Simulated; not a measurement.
# BeHg: one candidate of a structure search, part 2 of 3

Aim: relax a trial structure of BeHg and see where it ends.

DFT PBE, scalar-relativistic, plane waves, PAW.

## Step 3: Rough relaxation on the coarse mesh

Input file input.yaml:

```yaml
crystal:
  lattice:
    - [1.58558816, 0.91543975, 4.20323679]
    - [-1.58558816, 0.91543975, 4.20323679]
    - [0.0, -1.8308795, 4.20323679]
  atoms:
    - { symbol: Be, position: [0.0, 0.0, 0.0] }
    - { symbol: Hg, position: [0.5, 0.5, 0.5] }
basis:
  ecutwfc: 420
kpoints:
  mp_grid: { grid: [6, 6, 6] }
hamiltonian:
  xc: pbe
scf:
  occupations: { method: gaussian, width: 0.1 }
  lower_state_search: "off"
output:
  forces: true
  stress: true
  eigenvalues: true
relax:
  adjacent_minimum: "off"
  f_tol: 0.04
  max_steps: 70
  cell: { stress_tol: 0.4 }
```

Launch:

```sh
$ dft run input.yaml --threads 1 --pin off --max-ram 2560MiB --backend cpu --events-out ev --progress --plain --runs-dir out
```

The log of the run:

```text
Warning: RAYON_NUM_THREADS=1 ignored (pool sized by the plan → 1); use --threads N
basis.fft_grid_basis auto: the FFT boxes are laid along the combinations [[1, 0, -1], [0, 1, -1], [0, 0, 1]] of the cell's own vectors, 3.171, 3.171 and 4.585 Å long. The dense box has 24×24×32 points. Along the cell's own vectors, as sized, it would have 32×32×32, 1.78 times as many. Of the 12 symmetry operations that the crystal satisfies within crystal.symmetry.tolerance (time reversal apart; of a slab, those that keep its plane) the dense box along the cell's own vectors carries 12, and the one as laid loses 8 of those. basis.fft_grid_basis: typed keeps the cell's own vectors: state it where this run's energies or levels are differenced outside the engine with another run's, or held beside a run that keeps those vectors.
Engine: dft, x86_64-unknown-linux-gnu
Pseudopotentials: kind: paw
Pseudopotential: Be, paw, valence charge 2, recommended cutoff 420 eV (normal), Be.paw
Pseudopotential: Hg, paw, valence charge 20, recommended cutoff 420 eV (normal), Hg.paw
Functional definition: PBE
  parameter kappa = 0.804
  parameter beta = 0.06672455060314922
  exchange = pbe_x(kappa = kappa, mu = beta*pi^2/3)
  correlation = pbe_c(beta = beta)
Crystal: 2 atoms, lattice volume = 36.606 Å³
Basis set: ecut = 420 eV, 723 PW (Γ), FFT grids on a1−a3, a2−a3, a3, exchange–correlation on 48×48×64 points (8 copies of the dense FFT grid, shifted against one another)
Bands: 15, of which v1, the nominal top of the filled ones, is band 11 counted from 1 (10 counted from 0)
Symmetry: 12 space group operations
Space group: R-3m (ITA 166), of the structure as read, at distance tolerance 3.3e-5 Å
k-points: 32 of 216
Non-local potential: Be, projectors of the file, l = 0: 2, l = 1: 2, l = 2: 1
Non-local potential: Hg, projectors of the file, l = 0: 3, l = 1: 2, l = 2: 2, l = 3: 1
PAW form: soft (Blöchl's): semilocal exchange-correlation on the pseudo side does not see the compensation charge
PAW one-centre angular grid: Be, 110 points (default); XC on 64 Gauss nodes
PAW one-centre angular grid: Hg, 590 points (default); XC on 64 Gauss nodes
Initial density: superposition of atomic densities (neutral atoms: chi_scale 0, normalization atom), corrected by the library's trained network
Initial wavefunctions: pseudopotential atomic-orbital guess
Functional: x = pbe(κ = 0.804, μ = 0.2195149727645171), c = pbe(β = 0.06672455060314922)
SCF iter   1: F=—  HF=-13904.974873 eV  |F-HF|=—  |Δ(HF+E_count)|=         —  Δρ=3.09e-3  dr2=1.02e-2  ethr=1.77e-3  ⟨swp⟩=5.2  Hψ=2381  notcnv=0
preconditioner: auto → none  [insulator: Δε(μ)=0.119 eV  Ē_g=10.904 eV  σ=0.100 eV  W_gap=0.58  n_scr=14 (ndim 8)  ℏωp=23.0 eV  f_vac=0.000  D(μ)=0.77/eV (n_scr^D=2)  ε∞_Penn≈5.4]
SCF iter   2: F=—  HF=-13904.972050 eV  |F-HF|=—  |Δ(HF+E_count)|=   2.82e-3  Δρ=1.63e-3  dr2=1.06e-3  ethr=4.64e-5  ⟨swp⟩=1.7  Hψ=826  notcnv=0
SCF iter   3: F=—  HF=-13904.971817 eV  |F-HF|=—  |Δ(HF+E_count)|=   2.33e-4  Δρ=5.36e-4  dr2=1.14e-4  ethr=4.83e-6  ⟨swp⟩=2.0  Hψ=694  notcnv=0
SCF iter   4: F=—  HF=-13904.971802 eV  |F-HF|=—  |Δ(HF+E_count)|=   1.58e-5  Δρ=2.17e-4  dr2=1.75e-5  ethr=5.19e-7  ⟨swp⟩=2.0  Hψ=757  notcnv=0
SCF iter   5: F=—  HF=-13904.971791 eV  |F-HF|=—  |Δ(HF+E_count)|=   1.01e-5  Δρ=4.82e-5  dr2=6.64e-7  ethr=7.96e-8  ⟨swp⟩=1.9  Hψ=512  notcnv=0
SCF iter   6: F=-13904.971792 eV  HF=-13904.971792 eV  |F-HF|=3.19e-9  |Δ(HF+E_count)|=   2.43e-7  Δρ=5.56e-6  dr2=7.47e-9  ethr=4.55e-10  ⟨swp⟩=5.4  Hψ=2071  notcnv=0
SCF 1 converged in 6 iterations: F = -13904.971792 eV  dr2 = 7.47e-9
relax step   1: F+E_penalty+E_count = -13904.97179165 eV  Δ(F+E_penalty+E_count) = +0.000e0 eV  max|allowed force component| = 3.366e-29 eV/Å  Δτ_max = 0.0000 Å  P = -7.415 GPa  Ω = 36.606 Å³  (6 SCF iters, dr2 threshold 1.00e-7 eV, accepted)
Crystal: 2 atoms, lattice volume = 32.864 Å³
Basis set: ecut = 420 eV, 649 PW (Γ), FFT grids on a1−a3, a2−a3, a3, exchange–correlation on 48×48×64 points (8 copies of the dense FFT grid, shifted against one another)
Initial density: handed on by an earlier stage of this run
Initial wavefunctions: those handed on with the density
iter 1 solved again at ethr=3.12e-4 eV; its pass at ethr=3.10e-3 eV (dr2=6.86e-2 eV) is discarded
SCF iter   1: F=—  HF=-13905.117910 eV  |F-HF|=—  |Δ(HF+E_count)|=         —  Δρ=9.66e-3  dr2=6.95e-2  ethr=3.12e-4  ⟨swp⟩=1.0  Hψ=3080  notcnv=0
preconditioner: auto → none  [insulator: Δε(μ)=0.232 eV  Ē_g=11.506 eV  σ=0.100 eV  W_gap=0.75  n_scr=8 (ndim 8)  ℏωp=24.2 eV  f_vac=0.000  D(μ)=0.52/eV (n_scr^D=2)  ε∞_Penn≈5.4]
SCF iter   2: F=—  HF=-13905.098235 eV  |F-HF|=—  |Δ(HF+E_count)|=   1.97e-2  Δρ=5.66e-3  dr2=1.06e-2  ethr=3.12e-4  ⟨swp⟩=2.1  Hψ=829  notcnv=0
SCF iter   3: F=—  HF=-13905.094880 eV  |F-HF|=—  |Δ(HF+E_count)|=   3.35e-3  Δρ=1.07e-3  dr2=2.47e-4  ethr=4.83e-5  ⟨swp⟩=2.5  Hψ=981  notcnv=0
SCF iter   4: F=—  HF=-13905.094793 eV  |F-HF|=—  |Δ(HF+E_count)|=   8.75e-5  Δρ=2.12e-4  dr2=6.77e-6  ethr=1.12e-6  ⟨swp⟩=2.7  Hψ=760  notcnv=0
SCF iter   5: F=—  HF=-13905.094788 eV  |F-HF|=—  |Δ(HF+E_count)|=   4.77e-6  Δρ=2.90e-5  dr2=1.71e-7  ethr=9.09e-10  ⟨swp⟩=3.9  Hψ=2405  notcnv=0
SCF iter   6: F=-13905.094788 eV  HF=-13905.094788 eV  |F-HF|=2.33e-9  |Δ(HF+E_count)|=   4.23e-8  Δρ=2.90e-6  dr2=3.24e-9  ethr=7.77e-10  ⟨swp⟩=2.6  Hψ=1644  notcnv=0
SCF 2 converged in 6 iterations: F = -13905.094788 eV  dr2 = 3.24e-9
relax step   2: F+E_penalty+E_count = -13905.09478793 eV  Δ(F+E_penalty+E_count) = -1.230e-1 eV  max|allowed force component| = 7.258e-29 eV/Å  Δτ_max = 0.0000 Å  P = -1.405 GPa  Ω = 32.864 Å³  energy of the carried Pulay correction = +1.062e-3 eV  (6 SCF iters, dr2 threshold 2.00e-7 eV, accepted)
Crystal: 2 atoms, lattice volume = 32.133 Å³
Basis set: ecut = 420 eV, 637 PW (Γ), FFT grids on a1−a3, a2−a3, a3, exchange–correlation on 48×48×64 points (8 copies of the dense FFT grid, shifted against one another)
iter 1 solved again at ethr=2.00e-5 eV; its pass at ethr=3.10e-3 eV (dr2=4.41e-3 eV) is discarded
SCF iter   1: F=—  HF=-13905.103843 eV  |F-HF|=—  |Δ(HF+E_count)|=         —  Δρ=2.69e-3  dr2=4.38e-3  ethr=2.00e-5  ⟨swp⟩=1.0  Hψ=3283  notcnv=0
preconditioner: auto → none  [insulator: Δε(μ)=0.109 eV  Ē_g=11.857 eV  σ=0.100 eV  W_gap=0.52  n_scr=8 (ndim 8)  ℏωp=24.5 eV  f_vac=0.000  D(μ)=0.81/eV (n_scr^D=2)  ε∞_Penn≈5.3]
SCF iter   2: F=—  HF=-13905.102608 eV  |F-HF|=—  |Δ(HF+E_count)|=   1.24e-3  Δρ=1.55e-3  dr2=7.16e-4  ethr=1.99e-5  ⟨swp⟩=2.0  Hψ=700  notcnv=0
SCF iter   3: F=—  HF=-13905.102394 eV  |F-HF|=—  |Δ(HF+E_count)|=   2.14e-4  Δρ=4.20e-4  dr2=3.82e-5  ethr=3.26e-6  ⟨swp⟩=2.1  Hψ=707  notcnv=0
SCF iter   4: F=—  HF=-13905.102402 eV  |F-HF|=—  |Δ(HF+E_count)|=   8.16e-6  Δρ=7.58e-5  dr2=7.21e-7  ethr=1.74e-7  ⟨swp⟩=2.0  Hψ=558  notcnv=0
SCF iter   5: F=-13905.102402 eV  HF=-13905.102402 eV  |F-HF|=7.00e-9  |Δ(HF+E_count)|=   2.54e-7  Δρ=1.23e-5  dr2=2.03e-8  ethr=9.09e-10  ⟨swp⟩=5.2  Hψ=2259  notcnv=0
SCF 3 converged in 5 iterations: F = -13905.102402 eV  dr2 = 2.03e-8
relax step   3: F+E_penalty+E_count = -13905.10240243 eV  Δ(F+E_penalty+E_count) = -7.615e-3 eV  max|allowed force component| = 2.651e-28 eV/Å  Δτ_max = 0.0000 Å  P = +0.627 GPa  Ω = 32.133 Å³  energy of the carried Pulay correction = +1.301e-3 eV  (5 SCF iters, dr2 threshold 2.00e-7 eV, accepted)
Crystal: 2 atoms, lattice volume = 32.340 Å³
Basis set: ecut = 420 eV, 619 PW (Γ), FFT grids on a1−a3, a2−a3, a3, exchange–correlation on 48×48×64 points (8 copies of the dense FFT grid, shifted against one another)
iter 1 solved again at ethr=2.07e-6 eV; its pass at ethr=3.10e-3 eV (dr2=4.56e-4 eV) is discarded
SCF iter   1: F=—  HF=-13905.107727 eV  |F-HF|=—  |Δ(HF+E_count)|=         —  Δρ=1.11e-3  dr2=5.55e-4  ethr=2.07e-6  ⟨swp⟩=2.0  Hψ=3316  notcnv=0
preconditioner: auto → none  [insulator: Δε(μ)=0.110 eV  Ē_g=11.887 eV  σ=0.100 eV  W_gap=0.55  n_scr=8 (ndim 8)  ℏωp=24.4 eV  f_vac=0.000  D(μ)=0.80/eV (n_scr^D=2)  ε∞_Penn≈5.2]
SCF iter   2: F=—  HF=-13905.107573 eV  |F-HF|=—  |Δ(HF+E_count)|=   1.54e-4  Δρ=4.93e-4  dr2=5.81e-5  ethr=2.07e-6  ⟨swp⟩=2.3  Hψ=689  notcnv=0
SCF iter   3: F=—  HF=-13905.107574 eV  |F-HF|=—  |Δ(HF+E_count)|=   1.00e-6  Δρ=2.35e-4  dr2=1.27e-5  ethr=2.64e-7  ⟨swp⟩=2.1  Hψ=715  notcnv=0
SCF iter   4: F=—  HF=-13905.107575 eV  |F-HF|=—  |Δ(HF+E_count)|=   4.57e-7  Δρ=6.47e-5  dr2=6.31e-7  ethr=5.78e-8  ⟨swp⟩=2.2  Hψ=707  notcnv=0
SCF iter   5: F=-13905.107575 eV  HF=-13905.107575 eV  |F-HF|=2.13e-9  |Δ(HF+E_count)|=   2.91e-7  Δρ=7.09e-6  dr2=6.91e-9  ethr=9.09e-10  ⟨swp⟩=5.0  Hψ=2210  notcnv=0
SCF 4 converged in 5 iterations: F = -13905.107575 eV  dr2 = 6.91e-9
relax step   4: F+E_penalty+E_count = -13905.10757492 eV  Δ(F+E_penalty+E_count) = -5.172e-3 eV  max|allowed force component| = 4.739e-30 eV/Å  Δτ_max = 0.0000 Å  P = +0.626 GPa  Ω = 32.340 Å³  energy of the carried Pulay correction = +1.259e-3 eV  (5 SCF iters, dr2 threshold 2.00e-7 eV, accepted)
Crystal: 2 atoms, lattice volume = 33.209 Å³
Basis set: ecut = 420 eV, 661 PW (Γ), FFT grids on a1−a3, a2−a3, a3, exchange–correlation on 48×48×64 points (8 copies of the dense FFT grid, shifted against one another)
iter 1 solved again at ethr=1.63e-5 eV; its pass at ethr=3.10e-3 eV (dr2=3.59e-3 eV) is discarded
SCF iter   1: F=—  HF=-13905.094583 eV  |F-HF|=—  |Δ(HF+E_count)|=         —  Δρ=3.14e-3  dr2=3.54e-3  ethr=1.63e-5  ⟨swp⟩=1.6  Hψ=3455  notcnv=0
preconditioner: auto → Kerker (q_TF=auto, 2.547 Å⁻¹)  [metal: Δε(μ)=0.062 eV  Ē_g=11.762 eV  σ=0.100 eV  W_gap=0.33  n_scr=14 (ndim 8)  ℏωp=24.1 eV  f_vac=0.000  D(μ)=1.55/eV (n_scr^D=14)]
SCF iter   2: F=—  HF=-13905.094205 eV  |F-HF|=—  |Δ(HF+E_count)|=   3.79e-4  Δρ=2.00e-3  dr2=1.63e-3  ethr=1.61e-5  ⟨swp⟩=1.0  Hψ=480  notcnv=0
SCF iter   3: F=—  HF=-13905.093816 eV  |F-HF|=—  |Δ(HF+E_count)|=   3.89e-4  Δρ=2.95e-4  dr2=2.89e-5  ethr=7.41e-6  ⟨swp⟩=2.6  Hψ=671  notcnv=0
SCF iter   4: F=—  HF=-13905.093807 eV  |F-HF|=—  |Δ(HF+E_count)|=   9.26e-6  Δρ=9.22e-5  dr2=2.95e-6  ethr=1.31e-7  ⟨swp⟩=2.5  Hψ=775  notcnv=0
SCF iter   5: F=—  HF=-13905.093806 eV  |F-HF|=—  |Δ(HF+E_count)|=   2.61e-7  Δρ=3.14e-5  dr2=3.22e-7  ethr=1.34e-8  ⟨swp⟩=2.5  Hψ=801  notcnv=0
SCF iter   6: F=-13905.093807 eV  HF=-13905.093807 eV  |F-HF|=2.55e-9  |Δ(HF+E_count)|=   7.81e-8  Δρ=5.86e-6  dr2=9.56e-9  ethr=9.09e-10  ⟨swp⟩=4.8  Hψ=2031  notcnv=0
SCF 5 converged in 6 iterations: F = -13905.093807 eV  dr2 = 9.56e-9
relax step   5: F+E_penalty+E_count = -13905.09380656 eV  Δ(F+E_penalty+E_count) = +1.377e-2 eV  max|allowed force component| = 1.788e-29 eV/Å  Δτ_max = 0.0000 Å  P = -0.617 GPa  Ω = 33.209 Å³  energy of the carried Pulay correction = +1.073e-3 eV  (6 SCF iters, dr2 threshold 2.00e-7 eV, rejected (line search))
Crystal: 2 atoms, lattice volume = 32.742 Å³
iter 1 solved again at ethr=8.23e-6 eV; its pass at ethr=3.10e-3 eV (dr2=1.81e-3 eV) is discarded
SCF iter   1: F=—  HF=-13905.104663 eV  |F-HF|=—  |Δ(HF+E_count)|=         —  Δρ=1.98e-3  dr2=1.66e-3  ethr=8.23e-6  ⟨swp⟩=1.8  Hψ=3390  notcnv=0
preconditioner: auto → Kerker (q_TF=auto, 2.553 Å⁻¹)  [metal: Δε(μ)=0.054 eV  Ē_g=11.801 eV  σ=0.100 eV  W_gap=0.28  n_scr=14 (ndim 8)  ℏωp=24.3 eV  f_vac=0.000  D(μ)=1.12/eV (n_scr^D=8)]
SCF iter   2: F=—  HF=-13905.104440 eV  |F-HF|=—  |Δ(HF+E_count)|=   2.23e-4  Δρ=1.26e-3  dr2=7.36e-4  ethr=7.53e-6  ⟨swp⟩=1.0  Hψ=480  notcnv=0
SCF iter   3: F=—  HF=-13905.104236 eV  |F-HF|=—  |Δ(HF+E_count)|=   2.04e-4  Δρ=1.81e-4  dr2=1.59e-5  ethr=3.35e-6  ⟨swp⟩=2.4  Hψ=633  notcnv=0
SCF iter   4: F=—  HF=-13905.104225 eV  |F-HF|=—  |Δ(HF+E_count)|=   1.11e-5  Δρ=5.25e-5  dr2=1.01e-6  ethr=7.21e-8  ⟨swp⟩=2.1  Hψ=600  notcnv=0
SCF iter   5: F=—  HF=-13905.104228 eV  |F-HF|=—  |Δ(HF+E_count)|=   2.98e-6  Δρ=2.06e-5  dr2=1.32e-7  ethr=4.58e-9  ⟨swp⟩=2.1  Hψ=707  notcnv=0
SCF iter   6: F=—  HF=-13905.104228 eV  |F-HF|=—  |Δ(HF+E_count)|=   1.50e-8  Δρ=4.03e-6  dr2=5.09e-9  ethr=6.02e-10  ⟨swp⟩=2.3  Hψ=774  notcnv=0
SCF iter   7: F=-13905.104228 eV  HF=-13905.104228 eV  |F-HF|=7.28e-11  |Δ(HF+E_count)|=  9.40e-10  Δρ=1.04e-6  dr2=2.07e-10  ethr=5.82e-12  ⟨swp⟩=4.0  Hψ=1548  notcnv=0
SCF 6 converged in 7 iterations: F = -13905.104228 eV  dr2 = 2.07e-10
relax step   6: F+E_penalty+E_count = -13905.10422813 eV  Δ(F+E_penalty+E_count) = +3.347e-3 eV  max|allowed force component| = 3.155e-29 eV/Å  Δτ_max = 0.0000 Å  P = -0.100 GPa  Ω = 32.742 Å³  energy of the carried Pulay correction = +1.174e-3 eV  (7 SCF iters, rejected (line search))
Crystal: 2 atoms, lattice volume = 32.665 Å³
Basis set: ecut = 420 eV, 631 PW (Γ), FFT grids on a1−a3, a2−a3, a3, exchange–correlation on 48×48×64 points (8 copies of the dense FFT grid, shifted against one another)
iter 1 solved again at ethr=6.90e-7 eV; its pass at ethr=3.10e-3 eV (dr2=1.52e-4 eV) is discarded
SCF iter   1: F=—  HF=-13905.109327 eV  |F-HF|=—  |Δ(HF+E_count)|=         —  Δρ=8.44e-4  dr2=1.98e-4  ethr=6.90e-7  ⟨swp⟩=2.1  Hψ=3369  notcnv=0
preconditioner: auto → none  [insulator: Δε(μ)=0.164 eV  Ē_g=11.824 eV  σ=0.100 eV  W_gap=0.68  n_scr=8 (ndim 8)  ℏωp=24.3 eV  f_vac=0.000  D(μ)=0.61/eV (n_scr^D=2)  ε∞_Penn≈5.2]
SCF iter   2: F=—  HF=-13905.109282 eV  |F-HF|=—  |Δ(HF+E_count)|=   4.59e-5  Δρ=3.79e-4  dr2=2.89e-5  ethr=6.90e-7  ⟨swp⟩=2.0  Hψ=703  notcnv=0
SCF iter   3: F=—  HF=-13905.109286 eV  |F-HF|=—  |Δ(HF+E_count)|=   4.05e-6  Δρ=1.58e-4  dr2=6.73e-6  ethr=1.31e-7  ⟨swp⟩=2.1  Hψ=711  notcnv=0
SCF iter   4: F=—  HF=-13905.109276 eV  |F-HF|=—  |Δ(HF+E_count)|=   9.88e-6  Δρ=4.41e-5  dr2=2.62e-7  ethr=3.06e-8  ⟨swp⟩=2.0  Hψ=691  notcnv=0
SCF iter   5: F=—  HF=-13905.109278 eV  |F-HF|=—  |Δ(HF+E_count)|=   2.60e-6  Δρ=6.55e-6  dr2=6.11e-9  ethr=1.19e-9  ⟨swp⟩=2.6  Hψ=697  notcnv=0
SCF iter   6: F=-13905.109278 eV  HF=-13905.109278 eV  |F-HF|=1.46e-11  |Δ(HF+E_count)|=   4.44e-9  Δρ=4.20e-7  dr2=2.25e-11  ethr=5.82e-12  ⟨swp⟩=4.1  Hψ=1550  notcnv=0
SCF 7 converged in 6 iterations: F = -13905.109278 eV  dr2 = 2.25e-11
relax step   7: F+E_penalty+E_count = -13905.10927828 eV  Δ(F+E_penalty+E_count) = -1.703e-3 eV  max|allowed force component| = 5.259e-31 eV/Å  Δτ_max = 0.0000 Å  P = -0.057 GPa  Ω = 32.665 Å³  energy of the carried Pulay correction = +1.177e-3 eV  (6 SCF iters, accepted)
Basis set: ecut = 420 eV, 631 PW (Γ), FFT grids on a1−a3, a2−a3, a3, exchange–correlation on 48×48×60 points (8 copies of the dense FFT grid, shifted against one another)
Initial wavefunctions: pseudopotential atomic-orbital guess (no wavefunctions were taken with the density)
iter 1 solved again at ethr=4.98e-8 eV; its pass at ethr=3.10e-3 eV (dr2=1.10e-5 eV) is discarded
SCF iter   1: F=—  HF=-13905.108250 eV  |F-HF|=—  |Δ(HF+E_count)|=         —  Δρ=2.70e-4  dr2=3.76e-6  ethr=4.98e-8  ⟨swp⟩=3.0  Hψ=3692  notcnv=0
preconditioner: auto → none  [insulator: Δε(μ)=0.162 eV  Ē_g=11.819 eV  σ=0.100 eV  W_gap=0.68  n_scr=8 (ndim 8)  ℏωp=24.3 eV  f_vac=0.000  D(μ)=0.62/eV (n_scr^D=2)  ε∞_Penn≈5.2]
SCF iter   2: F=—  HF=-13905.108262 eV  |F-HF|=—  |Δ(HF+E_count)|=   1.13e-5  Δρ=1.27e-4  dr2=8.21e-7  ethr=1.71e-8  ⟨swp⟩=2.9  Hψ=904  notcnv=0
SCF iter   3: F=—  HF=-13905.108262 eV  |F-HF|=—  |Δ(HF+E_count)|=   4.73e-8  Δρ=3.49e-5  dr2=2.83e-7  ethr=3.73e-9  ⟨swp⟩=2.0  Hψ=697  notcnv=0
SCF iter   4: F=—  HF=-13905.108261 eV  |F-HF|=—  |Δ(HF+E_count)|=   1.89e-8  Δρ=7.41e-6  dr2=3.16e-9  ethr=1.28e-9  ⟨swp⟩=2.0  Hψ=698  notcnv=0
SCF iter   5: F=-13905.108261 eV  HF=-13905.108261 eV  |F-HF|=2.13e-10  |Δ(HF+E_count)|=   7.82e-9  Δρ=1.15e-6  dr2=9.28e-11  ethr=5.82e-12  ⟨swp⟩=4.1  Hψ=1544  notcnv=0
SCF 8 converged in 5 iterations: F = -13905.108261 eV  dr2 = 9.28e-11
relax step   8: F+E_penalty+E_count = -13905.10826149 eV  Δ(F+E_penalty+E_count) = +1.017e-3 eV  max|allowed force component| = 5.259e-31 eV/Å  Δτ_max = 0.0000 Å  P = -0.068 GPa  Ω = 32.665 Å³  stress off target by 3.49e-1 GPa  SCF on the basis re-selected at this cell (its energy is not comparable with the rows above)  (5 SCF iters)
basis re-selected at this cell: Δ(F+E_penalty+E_count) = +1.017e-3 eV, ΔP = -0.011 GPa vs the last step (what re-selecting the basis moved, of the pressure what is left beyond the Pulay correction that the steps carried, after the strain that the cell walked since its last selection, with what the two solves' SCF thresholds leave and, on support functions, any second-order correction that the steps lacked; it is no measure of the basis error at this ecutwfc). The dense FFT grid was sized anew with the basis: this SCF ran on 24×24×30 points, the steps before it on 24×24×32, so part of this shift can come from that change (see relax.cell in the input reference). This SCF's stress stands 3.49e-1 GPa from its target on what of the cell is left free (relax.cell.stress_tol is 4.00e-1 GPa) and its largest allowed force component is 5.26e-31 eV/Å (relax.f_tol is 4.00e-2 eV/Å): within both
SCF converged after 5 iterations
Free energy (F): -13905.108261 eV
Harris-Foulkes:  -13905.108261 eV  (|F-HF|=2.13e-10)
Internal energy: -13905.105162 eV  (E = F + TS)
E sigma→0 (E₀):  -13905.106712 eV
Entropy (-TS):   -0.003099 eV (-1.550 meV/atom)
Fermi energy:    13.021883 eV
--- Per-component energies (eV) ---
  E_band       = -418.840502
  E_kinetic    = 620.877456
  E_local      = -2948.807553  (includes V_loc(G=0)·N_el)
  E_nonlocal   = 74.394060
  E_hartree    = 1279.084443
  E_xc         = -239.894653
  E_vxc        = -282.886659  (∫ρ·V_xc dr)
  E_paw        = -10002.329973  (= ΣΔE_a)
  E_vpaw       = -440.587461  (= ΣTr[D̂ρ^β])
  E_aug_tail   = 0.000950  (compensation charges beyond the density's cutoff)
  E_ewald      = -2688.429893
  E_smearing   = -0.003099  (= −TS)
  E_closure    = -0.000000  (closes the sum)
  Σ components = -13905.108261   (vs F -13905.108261, Δ=0.00e0)
--- Forces (eV/Å), atoms counted from 1 ---
  atom   1  Be    -0.00000000    -0.00000000     0.00000000
  atom   2  Hg     0.00000000     0.00000000     0.00000000
  max |Σ_I F_I| component: 1.05e-30 eV/Å
--- Stress (GPa, compression-positive) ---
       -0.277175      -0.000000       0.000000
       -0.000000      -0.277175       0.000000
        0.000000       0.000000       0.349205
  P = ⅓ Tr σ = -0.0684 GPa (-0.684 kbar)
--- Band table (eV; the first three rows and the last of 32) ---
  k-point 0: bands = ["-102.5113", "-50.9369", "-50.9105", "-50.9105", "2.9985", "4.8171", "5.3766", "5.3766", "6.0131", "6.0131", "12.4629", "17.2806", "19.7425", "19.7425", "24.6071"]
  k-point 1: bands = ["-102.5110", "-50.9360", "-50.9200", "-50.9130", "3.6309", "4.9628", "5.2865", "5.6541", "5.6830", "5.9305", "13.1419", "17.7206", "17.9989", "19.5326", "23.4035"]
  k-point 2: bands = ["-102.5104", "-50.9388", "-50.9341", "-50.9180", "4.4246", "4.8680", "5.4280", "5.7422", "6.2949", "6.4265", "13.4345", "15.1761", "19.2824", "19.3092", "19.8939"]
  k-point 31: bands = ["-102.5112", "-50.9376", "-50.9105", "-50.9105", "3.8936", "5.3312", "5.3312", "6.0540", "6.0540", "6.2453", "7.0263", "20.8239", "20.8239", "23.7974", "24.0586"]
--- Relaxed structure (7 steps of the walk, 5 accepted, 1 SCFs on fresh bases) ---
  F+E_penalty+E_count = -13905.10826149 eV   max|allowed force component| = 5.259e-31 eV/Å   (the final SCF, on the basis selected at the relaxed cell)
  cell:  # Å, volume = 32.6653 Å³
    - [1.5718537340502106, 0.9075101764806075, 3.8165554140206615]
    - [-1.5718537340502106, 0.9075101764806075, 3.8165554140206615]
    - [-1.858687996785857e-33, -1.815020352961215, 3.8165554140206615]
  atoms:
    - { symbol: Be, position: [-4.818449018355329e-36, -4.818449018355329e-36, -3.9882288434247046e-35] }
    - { symbol: Hg, position: [0.5, 0.5, 0.5] }
```

It took 21 s on 1 thread of Intel Xeon at 2.50GHz (Skylake/Cascade Lake), shared host; peak memory 0.33 GiB.

Relaxation path:

| step | E - E(step 1) (eV/cell) | largest force component (eV/Å) | pressure (GPa) | volume (Å³) |
| --- | --- | --- | --- | --- |
| 1 | 0.0000 | 0.0000 | -7.41 | 36.61 |
| 2 | -0.1230 | 0.0000 | -1.41 | 32.86 |
| 3 | -0.1306 | 0.0000 | 0.63 | 32.13 |
| 4 | -0.1358 | 0.0000 | 0.63 | 32.34 |
| 5 | -0.1220 | 0.0000 | -0.62 | 33.21 |
| 6 | -0.1324 | 0.0000 | -0.10 | 32.74 |
| 7 | -0.1375 | 0.0000 | -0.06 | 32.67 |
| 8 | -0.1365 | 0.0000 | -0.07 | 32.67 |

Step 1 is the start. Step 8 repeats the geometry before it on a plane-wave basis chosen anew for that cell, so its energy need not be comparable with the rows above. Steps 5, 6 were tried and not accepted.

Lengths and angles in the start's conventional setting:

|  | before | after | change |
| --- | --- | --- | --- |
| a (Å) | 3.171 | 3.144 | -0.9 % |
| b (Å) | 3.171 | 3.144 | -0.9 % |
| c (Å) | 12.610 | 11.450 | -9.2 % |
| volume (Å³/atom) | 18.30 | 16.33 | -10.8 % |
| shortest distance (Å) | 2.787 | 2.634 | -5.5 % |
| space group (0.01 Å) | R-3m | R-3m | same |

The run keeps the 12 symmetry operations of the start, so it could not have lowered the symmetry.

(Part 2 of 3 ends here.)
